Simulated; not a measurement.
# LiMnO4: a trial structure relaxed, part 3 of 3

Aim: relax LiMnO4 from this start, zircon type (I4_1/amd, No. 141), and see where it ends.

DFT PBE, scalar-relativistic, plane waves, PAW. Earlier steps stand in the parts before.

## 4. Full relaxation

Contents of input.yaml:

```yaml
crystal:
  lattice:
    - [-3.3916221691, 3.3916221691, 3.2047424069]
    - [3.3916221691, -3.3916221691, 3.2047424069]
    - [3.3916221691, 3.3916221691, -3.2047424069]
  atoms:
    - { symbol: Li, position: [0.75, 0.25, 0.5] }
    - { symbol: Li, position: [0.0, 0.0, 0.0] }
    - { symbol: Mn, position: [0.25, 0.75, 0.5] }
    - { symbol: Mn, position: [0.5, 0.5, 0.0] }
    - { symbol: O, position: [0.1597940447, 0.3525366124, 0.8072574323] }
    - { symbol: O, position: [0.1025366124, 0.7952791801, 0.6927425677] }
    - { symbol: O, position: [0.5452791801, 0.3525366124, 0.1927425677] }
    - { symbol: O, position: [0.1025366124, 0.4097940447, 0.3072574323] }
    - { symbol: O, position: [0.5902059553, 0.8974633876, 0.6927425677] }
    - { symbol: O, position: [0.6474633876, 0.8402059553, 0.1927425677] }
    - { symbol: O, position: [0.2047208199, 0.8974633876, 0.3072574323] }
    - { symbol: O, position: [0.6474633876, 0.4547208199, 0.8072574323] }
basis:
  ecutwfc: 420
kpoints:
  mp_grid: { grid: [6, 6, 6] }
hamiltonian:
  xc: pbe
scf:
  occupations: { method: gaussian, width: 0.02 }
output:
  forces: true
  stress: true
  eigenvalues: true
relax:
  adjacent_minimum: "off"
  f_tol: 0.01
  max_steps: 80
  cell: { stress_tol: 0.05 }
```

Started as:

```bash
dft run input.yaml --threads 1 --pin off --max-ram 2560MiB --backend cpu --events-out ev --progress --plain --runs-dir out
```

The program printed:

```text
Warning: RAYON_NUM_THREADS=1 ignored (pool sized by the plan → 1); use --threads N
Engine: dft, aarch64-unknown-linux-gnu
Pseudopotentials: kind: paw
Pseudopotential: Li, paw, valence charge 3, recommended cutoff 420 eV (normal), Li.paw
Pseudopotential: Mn, paw, valence charge 15, recommended cutoff 420 eV (normal), Mn.paw
Pseudopotential: O, paw, valence charge 6, recommended cutoff 420 eV (normal), O.paw
Functional definition: PBE
  parameter kappa = 0.804
  parameter beta = 0.06672455060314922
  exchange = pbe_x(kappa = kappa, mu = beta*pi^2/3)
  correlation = pbe_c(beta = beta)
Crystal: 12 atoms, lattice volume = 147.458 Å³
Basis set: ecut = 420 eV, 2903 PW (Γ), exchange–correlation on 80×80×80 points (8 copies of the dense FFT grid, shifted against one another)
Bands: 54, of which v1, the nominal top of the filled ones, is band 42 counted from 1 (41 counted from 0)
Symmetry: 16 space group operations
Space group: I41/amd (ITA 141), of the structure as read, at distance tolerance 5.3e-5 Å
k-points: 30 of 216
Non-local potential: Li, projectors of the file, l = 0: 3, l = 1: 2, l = 2: 1
Non-local potential: Mn, projectors of the file, l = 0: 3, l = 1: 2, l = 2: 3, l = 3: 1
Non-local potential: O, projectors of the file, l = 0: 2, l = 1: 2, l = 2: 1
PAW form: soft (Blöchl's): semilocal exchange-correlation on the pseudo side does not see the compensation charge
PAW one-centre angular grid: Li, 110 points (default); XC on 64 Gauss nodes
PAW one-centre angular grid: Mn, 590 points (default); XC on 64 Gauss nodes
PAW one-centre angular grid: O, 110 points (default); XC on 64 Gauss nodes
Initial density: superposition of atomic densities (neutral atoms: chi_scale 0, normalization atom), corrected by the library's trained network
Initial wavefunctions: pseudopotential atomic-orbital guess
Functional: x = pbe(κ = 0.804, μ = 0.2195149727645171), c = pbe(β = 0.06672455060314922)
SCF iter   1: F=—  HF=-12744.320781 eV  |F-HF|=—  |Δ(HF+E_count)|=         —  Δρ=2.04e-2  dr2=6.02e-1  ethr=1.77e-3  ⟨swp⟩=6.5  Hψ=6184  notcnv=0  defer=1
preconditioner: auto → Resta (q_TF=auto, 2.484 Å⁻¹)  ε∞=6.6  [insulator: Δε(μ)=1.584 eV  Ē_g=10.300 eV  σ=0.020 eV  W_gap=1.00  n_scr=42 (ndim 8)  ℏωp=24.5 eV  f_vac=0.082  D(μ)=0.00/eV (n_scr^D=0)  ε∞_Penn≈6.6]
SCF iter   2: F=—  HF=-12744.538325 eV  |F-HF|=—  |Δ(HF+E_count)|=   2.18e-1  Δρ=4.72e-2  dr2=3.21e0  ethr=7.16e-4  ⟨swp⟩=3.0  Hψ=3313  notcnv=0  defer=240  recentre
SCF iter   3: F=—  HF=-12744.276992 eV  |F-HF|=—  |Δ(HF+E_count)|=   2.61e-1  Δρ=5.34e-3  dr2=3.05e-2  ethr=7.16e-4  ⟨swp⟩=2.6  Hψ=2254  notcnv=0  defer=240
SCF iter   4: F=—  HF=-12744.277145 eV  |F-HF|=—  |Δ(HF+E_count)|=   1.53e-4  Δρ=1.16e-3  dr2=2.02e-3  ethr=3.64e-5  ⟨swp⟩=2.0  Hψ=2010  notcnv=0  defer=240
SCF iter   5: F=—  HF=-12744.277300 eV  |F-HF|=—  |Δ(HF+E_count)|=   1.55e-4  Δρ=3.27e-4  dr2=1.99e-4  ethr=2.40e-6  ⟨swp⟩=2.0  Hψ=2215  notcnv=0  defer=240
SCF iter   6: F=—  HF=-12744.277356 eV  |F-HF|=—  |Δ(HF+E_count)|=   5.65e-5  Δρ=6.84e-5  dr2=1.02e-5  ethr=2.36e-7  ⟨swp⟩=2.0  Hψ=1837  notcnv=0  defer=240
SCF iter   7: F=—  HF=-12744.277357 eV  |F-HF|=—  |Δ(HF+E_count)|=   4.50e-7  Δρ=7.75e-5  dr2=8.71e-6  ethr=1.21e-8  ⟨swp⟩=2.0  Hψ=2032  notcnv=0  defer=240
SCF iter   8: F=—  HF=-12744.277356 eV  |F-HF|=—  |Δ(HF+E_count)|=   4.59e-7  Δρ=1.32e-5  dr2=2.71e-7  ethr=1.04e-8  ⟨swp⟩=2.0  Hψ=1611  notcnv=0  defer=240
SCF iter   9: F=-12744.277356 eV  HF=-12744.277356 eV  |F-HF|=3.32e-9  |Δ(HF+E_count)|=   1.19e-8  Δρ=3.47e-6  dr2=2.01e-8  ethr=1.19e-10  ⟨swp⟩=10.0  Hψ=6115  notcnv=0
SCF 1 converged in 9 iterations: F = -12744.277356 eV  dr2 = 2.01e-8
relax step   1: F+E_penalty+E_count = -12744.27735612 eV  Δ(F+E_penalty+E_count) = +0.000e0 eV  max|allowed force component| = 8.959e-3 eV/Å  Δτ_max = 0.0000 Å  P = -0.000 GPa  Ω = 147.458 Å³  (9 SCF iters, dr2 threshold 1.00e-7 eV, accepted)
Crystal: 12 atoms, lattice volume = 147.617 Å³
Initial density: handed on by an earlier stage of this run
Initial wavefunctions: those handed on with the density
iter 1 solved again at ethr=1.70e-7 eV; its pass at ethr=3.10e-3 eV (dr2=1.43e-4 eV) is discarded
SCF iter   1: F=—  HF=-12744.277528 eV  |F-HF|=—  |Δ(HF+E_count)|=         —  Δρ=3.05e-4  dr2=1.28e-4  ethr=1.70e-7  ⟨swp⟩=2.1  Hψ=6740  notcnv=0
preconditioner: auto → Resta (q_TF=auto, 2.484 Å⁻¹)  ε∞=6.7  [insulator: Δε(μ)=1.434 eV  Ē_g=10.219 eV  σ=0.020 eV  W_gap=1.00  n_scr=42 (ndim 8)  ℏωp=24.4 eV  f_vac=0.077  D(μ)=0.00/eV (n_scr^D=0)  ε∞_Penn≈6.7]
SCF iter   2: F=—  HF=-12744.277545 eV  |F-HF|=—  |Δ(HF+E_count)|=   1.73e-5  Δρ=4.89e-4  dr2=3.27e-4  ethr=1.53e-7  ⟨swp⟩=2.6  Hψ=2498  notcnv=0  recentre
SCF iter   3: F=—  HF=-12744.277518 eV  |F-HF|=—  |Δ(HF+E_count)|=   2.73e-5  Δρ=1.94e-4  dr2=5.55e-5  ethr=1.53e-7  ⟨swp⟩=2.1  Hψ=2605  notcnv=0
SCF iter   4: F=—  HF=-12744.277506 eV  |F-HF|=—  |Δ(HF+E_count)|=   1.19e-5  Δρ=3.29e-5  dr2=1.07e-6  ethr=6.60e-8  ⟨swp⟩=2.1  Hψ=2389  notcnv=0
SCF iter   5: F=-12744.277506 eV  HF=-12744.277506 eV  |F-HF|=4.12e-8  |Δ(HF+E_count)|=   4.05e-7  Δρ=7.30e-6  dr2=6.71e-8  ethr=8.04e-11  ⟨swp⟩=3.1  Hψ=5961  notcnv=0
SCF 2 converged in 5 iterations: F = -12744.277506 eV  dr2 = 6.71e-8
relax step   2: F+E_penalty+E_count = -12744.27750612 eV  Δ(F+E_penalty+E_count) = -1.500e-4 eV  max|allowed force component| = 1.211e-2 eV/Å  Δτ_max = 0.0032 Å  P = -0.030 GPa  Ω = 147.617 Å³  energy of the carried Pulay correction = -6.089e-4 eV  (5 SCF iters, dr2 threshold 6.76e-8 eV, accepted)
Crystal: 12 atoms, lattice volume = 146.801 Å³
Basis set: ecut = 420 eV, 2891 PW (Γ), exchange–correlation on 80×80×80 points (8 copies of the dense FFT grid, shifted against one another)
iter 1 solved again at ethr=2.30e-6 eV; its pass at ethr=3.10e-3 eV (dr2=1.94e-3 eV) is discarded
SCF iter   1: F=—  HF=-12744.281964 eV  |F-HF|=—  |Δ(HF+E_count)|=         —  Δρ=1.25e-3  dr2=1.71e-3  ethr=2.30e-6  ⟨swp⟩=2.9  Hψ=8418  notcnv=0
preconditioner: auto → Resta (q_TF=auto, 2.486 Å⁻¹)  ε∞=6.7  [insulator: Δε(μ)=1.432 eV  Ē_g=10.228 eV  σ=0.020 eV  W_gap=1.00  n_scr=42 (ndim 8)  ℏωp=24.5 eV  f_vac=0.077  D(μ)=0.00/eV (n_scr^D=0)  ε∞_Penn≈6.7]
SCF iter   2: F=—  HF=-12744.281995 eV  |F-HF|=—  |Δ(HF+E_count)|=   3.09e-5  Δρ=1.43e-3  dr2=2.85e-3  ethr=2.04e-6  ⟨swp⟩=2.9  Hψ=2550  notcnv=0
SCF iter   3: F=—  HF=-12744.281939 eV  |F-HF|=—  |Δ(HF+E_count)|=   5.59e-5  Δρ=1.25e-3  dr2=2.22e-3  ethr=2.04e-6  ⟨swp⟩=2.3  Hψ=2706  notcnv=0
SCF iter   4: F=—  HF=-12744.281772 eV  |F-HF|=—  |Δ(HF+E_count)|=   1.67e-4  Δρ=3.45e-4  dr2=1.72e-4  ethr=2.04e-6  ⟨swp⟩=1.9  Hψ=1682  notcnv=0
SCF iter   5: F=—  HF=-12744.281773 eV  |F-HF|=—  |Δ(HF+E_count)|=   1.56e-6  Δρ=5.99e-5  dr2=4.99e-6  ethr=2.04e-7  ⟨swp⟩=2.0  Hψ=2396  notcnv=0
SCF iter   6: F=—  HF=-12744.281799 eV  |F-HF|=—  |Δ(HF+E_count)|=   2.58e-5  Δρ=1.37e-5  dr2=2.52e-7  ethr=5.94e-9  ⟨swp⟩=2.0  Hψ=2507  notcnv=0
SCF iter   7: F=—  HF=-12744.281799 eV  |F-HF|=—  |Δ(HF+E_count)|=   1.92e-7  Δρ=4.41e-6  dr2=2.85e-8  ethr=3.00e-10  ⟨swp⟩=2.1  Hψ=2611  notcnv=0
SCF iter   8: F=-12744.281799 eV  HF=-12744.281799 eV  |F-HF|=5.80e-10  |Δ(HF+E_count)|=   3.65e-9  Δρ=1.11e-6  dr2=2.15e-9  ethr=2.06e-11  ⟨swp⟩=4.4  Hψ=4969  notcnv=0
the search or the solves at the SCF's close seem to have found levels that the self-consistency loop had missed (the run counts 1). By its estimate they hold under 1e-12 electrons; where the run keeps them, the occupations were computed again with them
SCF 3 converged in 8 iterations: F = -12744.281799 eV  dr2 = 2.15e-9
relax step   3: F+E_penalty+E_count = -12744.28179925 eV  Δ(F+E_penalty+E_count) = -4.293e-3 eV  max|allowed force component| = 5.683e-3 eV/Å  Δτ_max = 0.0142 Å  P = +0.167 GPa  Ω = 146.801 Å³  energy of the carried Pulay correction = +2.713e-3 eV  (8 SCF iters, dr2 threshold 1.73e-8 eV, accepted)
[... 11 lines left out ...]
relax step   4: F+E_penalty+E_count = -12744.27942874 eV  Δ(F+E_penalty+E_count) = +2.371e-3 eV  max|allowed force component| = 7.082e-3 eV/Å  Δτ_max = 0.0026 Å  P = -0.003 GPa  Ω = 147.486 Å³  energy of the carried Pulay correction = -1.036e-5 eV  (6 SCF iters, dr2 threshold 1.11e-7 eV, accepted)
[... 11 lines left out ...]
relax step   5: F+E_penalty+E_count = -12744.28061648 eV  Δ(F+E_penalty+E_count) = -1.188e-3 eV  max|allowed force component| = 7.183e-3 eV/Å  Δτ_max = 0.0000 Å  P = +0.008 GPa  Ω = 147.486 Å³  stress off target by 8.68e-2 GPa  SCF on the basis re-selected at this cell (its energy is not comparable with the rows above)  (7 SCF iters)
[... 12 lines left out ...]
relax step   6: F+E_penalty+E_count = -12744.28134218 eV  Δ(F+E_penalty+E_count) = -7.257e-4 eV  max|allowed force component| = 9.232e-3 eV/Å  Δτ_max = 0.0067 Å  P = +0.048 GPa  Ω = 147.427 Å³  energy of the carried Pulay correction = +2.442e-4 eV  (7 SCF iters, dr2 threshold 1.88e-8 eV, accepted)
[... 14 lines left out ...]
relax step   7: F+E_penalty+E_count = -12744.26553118 eV  Δ(F+E_penalty+E_count) = +1.581e-2 eV  max|allowed force component| = 3.507e-1 eV/Å  Δτ_max = 0.0101 Å  P = -1.779 GPa  Ω = 147.636 Å³  energy of the carried Pulay correction = -5.777e-4 eV  (9 SCF iters, dr2 threshold 6.83e-9 eV, rejected (line search))
[... 14 lines left out ...]
relax step   8: F+E_penalty+E_count = -12744.28118703 eV  Δ(F+E_penalty+E_count) = +1.551e-4 eV  max|allowed force component| = 1.154e-3 eV/Å  Δτ_max = 0.0014 Å  P = -0.004 GPa  Ω = 147.472 Å³  energy of the carried Pulay correction = +6.656e-5 eV  (10 SCF iters, accepted)
iter 1 solved again at ethr=3.94e-7 eV; its pass at ethr=3.10e-3 eV (dr2=3.31e-4 eV) is discarded
SCF iter   1: F=—  HF=-12744.281431 eV  |F-HF|=—  |Δ(HF+E_count)|=         —  Δρ=7.65e-5  dr2=5.28e-7  ethr=3.94e-7  ⟨swp⟩=3.2  Hψ=10340  notcnv=0
preconditioner: auto → Resta (q_TF=auto, 2.484 Å⁻¹)  ε∞=6.7  [insulator: Δε(μ)=1.441 eV  Ē_g=10.216 eV  σ=0.020 eV  W_gap=1.00  n_scr=42 (ndim 8)  ℏωp=24.5 eV  f_vac=0.080  D(μ)=0.00/eV (n_scr^D=0)  ε∞_Penn≈6.7]
SCF iter   2: F=—  HF=-12744.281543 eV  |F-HF|=—  |Δ(HF+E_count)|=   1.11e-4  Δρ=3.90e-5  dr2=1.41e-7  ethr=6.29e-10  ⟨swp⟩=2.0  Hψ=2863  notcnv=0
SCF iter   3: F=—  HF=-12744.281573 eV  |F-HF|=—  |Δ(HF+E_count)|=   3.05e-5  Δρ=2.10e-5  dr2=6.47e-7  ethr=1.68e-10  ⟨swp⟩=2.3  Hψ=2600  notcnv=0  recentre
SCF iter   4: F=—  HF=-12744.281573 eV  |F-HF|=—  |Δ(HF+E_count)|=   2.85e-8  Δρ=1.62e-6  dr2=1.35e-9  ethr=1.68e-10  ⟨swp⟩=2.0  Hψ=2640  notcnv=0
SCF iter   5: F=—  HF=-12744.281573 eV  |F-HF|=—  |Δ(HF+E_count)|=   2.08e-9  Δρ=4.32e-7  dr2=1.30e-10  ethr=1.60e-12  ⟨swp⟩=2.0  Hψ=2579  notcnv=0
SCF iter   6: F=-12744.281573 eV  HF=-12744.281573 eV  |F-HF|=6.37e-11  |Δ(HF+E_count)|=  2.89e-10  Δρ=1.35e-7  dr2=1.93e-11  ethr=1.00e-12  ⟨swp⟩=3.1  Hψ=4291  notcnv=0
SCF 9 converged in 6 iterations: F = -12744.281573 eV  dr2 = 1.93e-11
relax step   9: F+E_penalty+E_count = -12744.28157298 eV  Δ(F+E_penalty+E_count) = -3.860e-4 eV  max|allowed force component| = 1.171e-3 eV/Å  Δτ_max = 0.0000 Å  P = -0.002 GPa  Ω = 147.472 Å³  stress off target by 4.86e-2 GPa  SCF on the basis re-selected at this cell (its energy is not comparable with the rows above)  (6 SCF iters)
basis re-selected at this cell: Δ(F+E_penalty+E_count) = -3.860e-4 eV, ΔP = +0.002 GPa vs the last step (what re-selecting the basis moved, of the pressure what is left beyond the Pulay correction that the steps carried, after the strain that the cell walked since its last selection, with what the two solves' SCF thresholds leave and, on support functions, any second-order correction that the steps lacked; it is no measure of the basis error at this ecutwfc). This SCF's stress stands 4.86e-2 GPa from its target on what of the cell is left free (relax.cell.stress_tol is 5.00e-2 GPa) and its largest allowed force component is 1.17e-3 eV/Å (relax.f_tol is 1.00e-2 eV/Å): within both
SCF converged after 6 iterations
Free energy (F): -12744.281573 eV
Harris-Foulkes:  -12744.281573 eV  (|F-HF|=6.37e-11)
Internal energy: -12744.281573 eV  (E = F + TS)
E sigma→0 (E₀):  -12744.281573 eV
Fermi energy:    3.308159 eV
--- Per-component energies (eV) ---
  E_band       = -1260.698768
  E_kinetic    = 2035.207054
  E_local      = -9935.147219  (includes V_loc(G=0)·N_el)
  E_nonlocal   = 764.654786
  E_hartree    = 3898.235914
  E_xc         = -835.790805
  E_vxc        = -1066.664076  (∫ρ·V_xc dr)
  E_paw        = -3874.013125  (= ΣΔE_a)
  E_vpaw       = -855.240215  (= ΣTr[D̂ρ^β])
  E_aug_tail   = 0.019068  (compensation charges beyond the density's cutoff)
  E_ewald      = -4797.447247
  E_smearing   = -0.000000  (= −TS)
  E_closure    = -0.000000  (closes the sum)
  Σ components = -12744.281573   (vs F -12744.281573, Δ=0.00e0)
--- Forces (eV/Å), atoms counted from 1 ---
  atom   1  Li     0.00000000    -0.00000000     0.00000000
  atom   2  Li    -0.00000000     0.00000000     0.00000000
  atom   3  Mn     0.00000000    -0.00000000     0.00000000
  atom   4  Mn    -0.00000000    -0.00000000     0.00000000
  atom   5  O     -0.00000000     0.00012349     0.00117090
  atom   6  O     -0.00012349    -0.00000000     0.00117090
  atom   7  O      0.00000000    -0.00012349     0.00117090
  atom   8  O      0.00012349     0.00000000     0.00117090
  atom   9  O      0.00000000    -0.00012349    -0.00117090
  atom  10  O     -0.00012349    -0.00000000    -0.00117090
  atom  11  O      0.00000000     0.00012349    -0.00117090
  atom  12  O      0.00012349    -0.00000000    -0.00117090
  max |Σ_I F_I| component: 4.47e-17 eV/Å
--- Stress (GPa, compression-positive) ---
       -0.027820      -0.000000       0.000000
       -0.000000      -0.027820       0.000000
        0.000000       0.000000       0.048645
  P = ⅓ Tr σ = -0.0023 GPa (-0.023 kbar)
--- Band table (eV; the first three rows and the last of 30) ---
  k-point 0: bands = ["-78.0473", "-78.0471", "-46.8401", "-46.8397", "-46.8048", "-46.8048", "-46.8028", "-46.8028", "-40.7947", "-40.7935", "-14.7545", "-14.0253", "-13.9330", "-13.8138", "-13.8138", "-13.8091", "-13.8091", "-13.5877", "-2.0169", "-1.9402", "-1.9402", "-1.9152", "-1.8570", "-1.4647", "-1.4647", "-1.4141", "-1.2191", "-0.9079", "-0.7431", "-0.3003", "-0.3003", "-0.2540", "-0.1290", "1.1391", "1.1391", "1.7276", "2.0046", "2.0046", "2.1646", "2.5668", "2.5668", "2.5876", "4.0288", "4.2749", "5.0062", "5.0437", "6.0941", "6.3188", "6.3188", "6.5403", "6.5461", "6.5461", "10.0401", "13.4460"]
  k-point 1: bands = ["-78.0473", "-78.0471", "-46.8401", "-46.8398", "-46.8046", "-46.8046", "-46.8030", "-46.8030", "-40.7946", "-40.7936", "-14.7103", "-14.0841", "-13.9266", "-13.8224", "-13.8126", "-13.8035", "-13.7935", "-13.6028", "-2.0622", "-1.9469", "-1.9090", "-1.9083", "-1.7429", "-1.6088", "-1.5193", "-1.4007", "-1.1880", "-0.9622", "-0.6988", "-0.2995", "-0.2447", "-0.1045", "-0.0025", "1.1255", "1.2539", "1.5813", "1.9205", "1.9605", "2.1896", "2.4714", "2.4985", "2.5454", "4.1207", "4.3274", "4.9674", "4.9894", "6.0832", "6.2594", "6.3468", "6.4286", "6.4826", "6.5575", "10.3408", "13.4381"]
  k-point 2: bands = ["-78.0472", "-78.0471", "-46.8400", "-46.8398", "-46.8043", "-46.8043", "-46.8033", "-46.8033", "-40.7944", "-40.7938", "-14.5875", "-14.2299", "-13.9069", "-13.8457", "-13.8088", "-13.7999", "-13.7524", "-13.6434", "-2.0729", "-1.9540", "-1.8684", "-1.8165", "-1.8070", "-1.6324", "-1.5241", "-1.4022", "-1.3368", "-1.1110", "-0.5141", "-0.2827", "-0.0735", "0.2488", "0.2842", "0.9762", "1.2602", "1.4099", "1.8085", "1.9482", "2.2441", "2.2678", "2.3345", "2.4167", "4.3057", "4.5024", "4.7870", "4.8942", "6.0965", "6.1408", "6.2101", "6.3379", "6.4205", "6.5536", "11.1080", "13.0577"]
  k-point 29: bands = ["-78.0472", "-78.0472", "-46.8399", "-46.8399", "-46.8050", "-46.8050", "-46.8026", "-46.8026", "-40.7941", "-40.7941", "-14.3090", "-14.3090", "-13.8954", "-13.8954", "-13.8661", "-13.8661", "-13.7373", "-13.7373", "-2.2341", "-2.2341", "-2.0954", "-2.0954", "-1.4880", "-1.4880", "-1.2641", "-1.2641", "-1.2571", "-1.2571", "0.0317", "0.0317", "0.4245", "0.4245", "0.4595", "0.4595", "1.4313", "1.4313", "1.9035", "1.9035", "2.0155", "2.0155", "2.0393", "2.0393", "4.4554", "4.4554", "4.8445", "4.8445", "5.9423", "5.9423", "6.1578", "6.1578", "6.2123", "6.2123", "13.4856", "13.4856"]
--- Relaxed structure (7 steps of the walk, 6 accepted, 2 SCFs on fresh bases) ---
  F+E_penalty+E_count = -12744.28157298 eV   max|allowed force component| = 1.171e-3 eV/Å   (the final SCF, on the basis selected at the relaxed cell)
  cell:  # Å, volume = 147.4725 Å³
    - [-3.3594889356041224, 3.3594889356041224, 3.2666643319528803]
    - [3.3594889356041224, -3.3594889356041224, 3.2666643319528803]
    - [3.3594889356041224, 3.3594889356041224, -3.2666643319528803]
  atoms:
    - { symbol: Li, position: [0.75, 0.24999999999999997, 0.49999999999999994] }
    - { symbol: Li, position: [-1.027050205969404e-21, 1.6288445078660948e-20, -1.997941763611162e-20] }
    - { symbol: Mn, position: [0.24999999999999997, 0.75, 0.49999999999999994] }
    - { symbol: Mn, position: [0.5, 0.5, -1.997941763611166e-20] }
    - { symbol: O, position: [0.16081157760872408, 0.35560412945888353, 0.8052074481498406] }
    - { symbol: O, position: [0.10560412945888359, 0.8003966813090428, 0.6947925518501592] }
    - { symbol: O, position: [0.550396681309043, 0.35560412945888353, 0.19479255185015942] }
    - { symbol: O, position: [0.1056041294588836, 0.4108115776087241, 0.3052074481498405] }
    - { symbol: O, position: [0.5891884223912758, 0.8943958705411164, 0.6947925518501594] }
    - { symbol: O, position: [0.6443958705411164, 0.8391884223912758, 0.19479255185015945] }
    - { symbol: O, position: [0.19960331869095702, 0.8943958705411164, 0.3052074481498406] }
    - { symbol: O, position: [0.6443958705411165, 0.44960331869095693, 0.8052074481498406] }
```

Run time: 1.9 min. Hardware: 1 thread of Arm Neoverse V2, shared host; peak memory 0.51 GiB.

Step by step:

```
step  energy from step 1 (eV/cell)  largest force component (eV/Å)  pressure (GPa)  volume (Å³)
   1                        0.0000                          0.0090            0.00       147.46
   2                       -0.0001                          0.0121           -0.03       147.62
   3                       -0.0044                          0.0057            0.17       146.80
   4                       -0.0021                          0.0071            0.00       147.49
   5                       -0.0033                          0.0072            0.01       147.49
   6                       -0.0040                          0.0092            0.05       147.43
   7                        0.0118                          0.3507           -1.78       147.64
   8                       -0.0038                          0.0012            0.00       147.47
   9                       -0.0042                          0.0012            0.00       147.47
```

Step 1 is the start. Steps 5, 9 each repeat the geometry before them on a plane-wave basis chosen anew, so the energy can jump there without any move. Step 7 was tried and not accepted.

Lengths and angles in the start's conventional setting:

|  | before | after | change |
| --- | --- | --- | --- |
| a (Å) | 6.783 | 6.719 | -0.9 % |
| b (Å) | 6.783 | 6.719 | -0.9 % |
| c (Å) | 6.409 | 6.533 | +1.9 % |
| volume (Å³/atom) | 12.29 | 12.29 | 0.0 % |
| shortest distance (Å) | 1.613 | 1.613 | 0.0 % |
| space group (0.01 Å) | I4_1/amd | I4_1/amd | same |

Forces and stress were held to the start's 16 operations: a distortion of lower symmetry was not tested.

## 5. Results

This closing draws on all 3 parts. Changes of volume or cell count from the first structure of part 1.

Formation energies count from the elements, computed with the same settings in runs not shown here.

```
                          quantity                                                                      value
               cell (conventional)  a = 6.719 Å, b = 6.719 Å, c = 6.533 Å, α = 90.00°, β = 90.00°, γ = 90.00°
                       space group                                                         I4_1/amd (No. 141)
                            volume                                                              12.29 Å³/atom
                   gap on the mesh                                                                    1.44 eV
formation energy from the elements                                                             -1.454 eV/atom
```

In words: The space group stayed I4_1/amd, and from the first guess the volume went from 13.10 to 12.29 Å³/atom. With -1.45 eV/atom it lies under the elements, which doesn't yet make it stable against other compounds of them.

The gaps are Kohn-Sham values of a semilocal functional, not quasiparticle or optical gaps. Such gaps usually fall short of the measured ones.
